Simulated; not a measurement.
# GeHCl3 (SMILES [Cl][GeH]([Cl])[Cl]) at BCCD(T)/cc-pVDZ

What is the energy change on altering one bond length of GeHCl3 at BCCD(T)/cc-pVDZ? 

Program for the calculation: unnamed code.

61 further runs of the same task are left out: 12 that didn't finish, 49 set aside as unsound or not needed. Runs told in other sessions of the task aren't counted.

### 1 Starting point

The species is GeHCl3 (5 atoms), meant as a singlet with charge 0. SMILES: `[Cl][GeH]([Cl])[Cl]`. The shape is that of a PBE0-D4/def2-TZVP optimisation.

Bond lengths: Cl1–Ge2 2.126 Å, Ge2–Cl3 2.126 Å, Ge2–Cl4 2.126 Å, Ge2–H5 1.525 Å. Angles: Cl1–Ge2–Cl3 108.5°, Cl1–Ge2–Cl4 108.5°, Cl3–Ge2–Cl4 108.5°, Cl1–Ge2–H5 110.4°, Cl3–Ge2–H5 110.5°, Cl4–Ge2–H5 110.5°.

### 2 The energy at BCCD(T)/cc-pVDZ

Contents of job.yaml:

```yaml
crystal:
  periodic: [false, false, false]
  atoms:
    - symbol: Cl
      position_ang: [-1.177700, -0.012800, 1.700700]
    - symbol: Ge
      position_ang: [0.102400, 0.090600, 0.006200]
    - symbol: Cl
      position_ang: [1.117900, -1.767600, -0.185300]
    - symbol: Cl
      position_ang: [-1.095100, 0.385600, -1.725800]
    - symbol: H
      position_ang: [1.102600, 1.230700, 0.163000]
basis:
  gaussian:
    orbitals: cc-pVDZ
total_charge: 0
correlation:
  method: bccd_t
  frozen_orbitals: {Cl: 5, Ge: 9, H: 0}
accuracy: high
scf:
  omitted_lower_state_checks: [cluster_reference, increment]
```

Launch:

```console
$ dft run job.yaml --threads 1 --pin off --max-ram 3480MiB --events-out events.jsonl --progress --plain --runs-dir runs
```

The program printed:

```text
Warning: RAYON_NUM_THREADS=1 ignored (pool sized by the plan → 1); use --threads N
Functional definition: HF
  name "HF"
  exchange = exact_x
  correlation = 0
these checks for a lower state are left out or cut short: cluster_reference, increment
1925 factors; integrals over basis functions are off by at most 4.6e-9 eV
mean field evaluation 1: about -94001.8100 eV, gradient 2.2e1 eV
mean field evaluation 2: about -94001.8243 eV, gradient 2.2e1 eV
mean field evaluation 4: about -94003.3758 eV, gradient 1.5e0 eV
mean field evaluation 8: about -94003.3904 eV, gradient 6.3e-4 eV
mean field -94003.39038655 eV, -3454.5608789191 hartree, gradient 1.7e-8 eV, S^2 0.000000; 0 other end points of the search recorded, 0 dependent functions left out
24 core orbitals not correlated: weight in the atoms' cores, before any rotation towards them, 1.000 or more for the frozen orbitals, at most 0.000 for the correlated occupied ones
reference -94003.39038655 eV, -3454.5608789191 hartree; 18, 18 occupied and 44, 44 virtual orbitals, 1925 factors
second order -13.81578021 eV of doubles, -0.00000000 eV of singles
cycle   1  -14.62051000 eV  change   -8.0e-1 eV  update   7.5e-2
cycle   2  -14.88886804 eV  change   -2.7e-1 eV  update   2.1e-2
cycle   3  -14.93275274 eV  change   -4.4e-2 eV  update   9.7e-3
cycle   4  -14.92916862 eV  change    3.6e-3 eV  update   1.9e-3
cycle   5  -14.92770290 eV  change    1.5e-3 eV  update   6.7e-4
cycle   6  -14.92727438 eV  change    4.3e-4 eV  update   2.0e-4
cycle   7  -14.92725960 eV  change    1.5e-5 eV  update   5.8e-5
cycle   8  -14.92726785 eV  change   -8.3e-6 eV  update   1.7e-5
cycle   9  -14.92726647 eV  change    1.4e-6 eV  update   4.8e-6
cycle  10  -14.92726608 eV  change    4.0e-7 eV  update   1.5e-6
cycle  11  -14.92726671 eV  change   -6.3e-7 eV  update   5.3e-7
cycle  12  -14.92726690 eV  change   -1.8e-7 eV  update   2.0e-7
cycle  13  -14.92726697 eV  change   -7.0e-8 eV  update   7.5e-8
cycle  14  -14.92726692 eV  change    4.4e-8 eV  update   3.4e-8
cycle  15  -14.92726692 eV  change   -1.6e-9 eV  update   2.2e-8
cycle  16  -14.92726648 eV  change    4.5e-7 eV  update   1.2e-7
cycle  17  -14.92726643 eV  change    4.5e-8 eV  update   2.8e-8
cycle  18  -14.92726641 eV  change    2.7e-8 eV  update   8.7e-9
cycle  19  -14.92726640 eV  change    5.4e-9 eV  update   2.6e-9
cycle  20  -14.92726640 eV  change  -7.5e-11 eV  update  7.0e-10
perturbative correction -0.36915093 eV, -0.0135660466 hartree
Total energy: -94018.68680388 eV, -3455.1230118879 hartree
Checks for a lower state left out: cluster_reference, increment
```

Wall time 39 s (1 thread of Arm Neoverse N1, shared host); peak memory 0.48 GiB.

### 3 The distorted shape, same level

Contents of molecule.yaml:

```yaml
crystal:
  periodic: [false, false, false]
  atoms:
    - {symbol: Cl, position_ang: [-2.396306, 2.217050, 1.930501]}
    - {symbol: Ge, position_ang: [-1.116206, 2.320450, 0.236001]}
    - {symbol: Cl, position_ang: [1.117900, -1.767600, -0.185300]}
    - {symbol: Cl, position_ang: [-2.313706, 2.615450, -1.495999]}
    - {symbol: H, position_ang: [-0.116006, 3.460550, 0.392801]}
basis:
  gaussian: {orbitals: cc-pVDZ}
total_charge: 0
correlation: {method: bccd_t, frozen_orbitals: {Cl: 5, Ge: 9, H: 0}}
accuracy: high
scf: {omitted_lower_state_checks: [cluster_reference, increment]}
```

Launch:

```console
$ dft run molecule.yaml --threads 1 --pin off --max-ram 3480MiB --events-out events.jsonl --progress --plain --runs-dir runs
```

The program printed:

```text
Warning: RAYON_NUM_THREADS=1 ignored (pool sized by the plan → 1); use --threads N
[... 4 set-up lines as earlier in the session ...]
these checks for a lower state are left out or cut short: cluster_reference, increment
1823 factors; integrals over basis functions are off by at most 4.4e-9 eV
mean field evaluation 1: about -93993.7002 eV, gradient 3.0e1 eV
mean field evaluation 2: about -93993.7098 eV, gradient 3.0e1 eV
mean field evaluation 4: about -93996.0891 eV, gradient 1.5e1 eV
mean field evaluation 8: about -93997.4682 eV, gradient 1.1e0 eV
mean field evaluation 16: about -93997.4936 eV, gradient 9.8e-7 eV
mean field evaluation 32: about -93996.8374 eV, gradient 6.8e0 eV
mean field -93997.49357375 eV, -3454.3441750457 hartree, gradient 2.3e-8 eV, S^2 0.000000; 3 other end points of the search recorded, 0 dependent functions left out; unrestricted orbitals would lower it
24 core orbitals not correlated: weight in the atoms' cores, before any rotation towards them, 1.000 or more for the frozen orbitals, at most 0.000 for the correlated occupied ones
reference -93997.49357375 eV, -3454.3441750457 hartree; 18, 18 occupied and 44, 44 virtual orbitals, 1823 factors
second order -14.72769695 eV of doubles, -0.00000000 eV of singles
cycle   1  -14.92055489 eV  change    -1.9e0 eV  update   1.8e-1
cycle   2  -15.59888494 eV  change   -6.8e-1 eV  update   9.2e-2
cycle   3  -15.74900042 eV  change   -1.5e-1 eV  update   1.0e-1
cycle   4  -15.95322516 eV  change   -2.0e-1 eV  update   5.9e-2
cycle   5  -15.99349840 eV  change   -4.0e-2 eV  update   6.8e-2
cycle   6  -16.07081105 eV  change   -7.7e-2 eV  update   4.0e-2
cycle   7  -16.32090877 eV  change   -2.5e-1 eV  update   3.4e-2
cycle   8  -16.24623942 eV  change    7.5e-2 eV  update   1.3e-2
cycle   9  -16.22557364 eV  change    2.1e-2 eV  update   3.2e-3
cycle  10  -16.25459412 eV  change   -2.9e-2 eV  update   5.6e-3
cycle  11  -16.26224484 eV  change   -7.7e-3 eV  update   7.0e-4
cycle  12  -16.25634804 eV  change    5.9e-3 eV  update   1.3e-3
cycle  13  -16.25524677 eV  change    1.1e-3 eV  update   2.7e-4
cycle  14  -16.25563475 eV  change   -3.9e-4 eV  update   1.8e-4
cycle  15  -16.25573339 eV  change   -9.9e-5 eV  update   1.6e-4
cycle  16  -16.25559289 eV  change    1.4e-4 eV  update   1.6e-4
cycle  17  -16.25559418 eV  change   -1.3e-6 eV  update   1.5e-4
cycle  18  -16.25563072 eV  change   -3.7e-5 eV  update   1.4e-4
cycle  19  -16.25558026 eV  change    5.0e-5 eV  update   1.4e-4
cycle  20  -16.25579105 eV  change   -2.1e-4 eV  update   1.3e-4
cycle  21  -16.25563312 eV  change    1.6e-4 eV  update   6.7e-5
cycle  22  -16.25564852 eV  change   -1.5e-5 eV  update   4.1e-5
cycle  23  -16.25570979 eV  change   -6.1e-5 eV  update   1.5e-5
cycle  24  -16.25571329 eV  change   -3.5e-6 eV  update   3.2e-6
cycle  25  -16.25571398 eV  change   -7.0e-7 eV  update   2.0e-6
cycle  26  -16.25570997 eV  change    4.0e-6 eV  update   1.3e-6
cycle  27  -16.25570858 eV  change    1.4e-6 eV  update   4.9e-7
cycle  28  -16.25570859 eV  change   -5.6e-9 eV  update   2.6e-7
cycle  29  -16.25570905 eV  change   -4.6e-7 eV  update   1.2e-7
cycle  30  -16.25570914 eV  change   -8.9e-8 eV  update   4.7e-8
cycle  31  -16.25570917 eV  change   -3.0e-8 eV  update   2.8e-8
cycle  32  -16.25570916 eV  change    8.4e-9 eV  update   1.2e-8
cycle  33  -16.25570916 eV  change    2.4e-9 eV  update   7.5e-9
cycle  34  -16.25570916 eV  change   -1.1e-9 eV  update   6.5e-9
cycle  35  -16.25570916 eV  change   -2.2e-9 eV  update   5.5e-9
cycle  36  -16.25570917 eV  change   -3.1e-9 eV  update   4.9e-9
cycle  37  -16.25570917 eV  change  -8.2e-10 eV  update   4.4e-9
cycle  38  -16.25570917 eV  change    3.0e-9 eV  update   3.6e-9
cycle  39  -16.25570916 eV  change    2.5e-9 eV  update   2.3e-9
perturbative correction -1.12762791 eV, -0.0414395612 hartree
WARN: these amplitudes may be one of several solutions (largest doubles amplitude 0.56, level shift 3.63 eV)
Total energy: -94014.87691082 eV, -3454.9830009001 hartree
Checks for a lower state left out: cluster_reference, increment
```

Wall time 65 s (1 thread of Arm Neoverse N1, shared host); peak memory 0.46 GiB.

### 4 What came out

Level: BCCD(T)/cc-pVDZ, 24 core orbitals frozen.

```
                                                           quantity           value
                                          first shape: total energy  -3455.12301 Eh
          first shape: correlation energy (24 core orbitals frozen)      -562.1 mEh
                                        first shape: (T) correction      -13.57 mEh
                                      distorted shape: total energy  -3454.98300 Eh
      distorted shape: correlation energy (24 core orbitals frozen)      -638.8 mEh
                                    distorted shape: (T) correction      -41.44 mEh
energy change with the Ge2–Cl3 bond stretched from 2.126 to 4.678 Å        3.810 eV
```

In words: With the Ge2–Cl3 bond stretched from 2.126 to 4.678 Å the energy rises by 3.81 eV (368 kJ/mol). The first shape isn't relaxed at this level, so the change isn't measured from a minimum. A restricted reference can't describe the breaking bond well at this length. The triples (first shape) make up 2.4 % of the correlation energy. The restricted solution (distorted shape) is unstable to spin breaking: an unrestricted one lies lower. The triples (distorted shape) make up 6.5 % of the correlation energy.
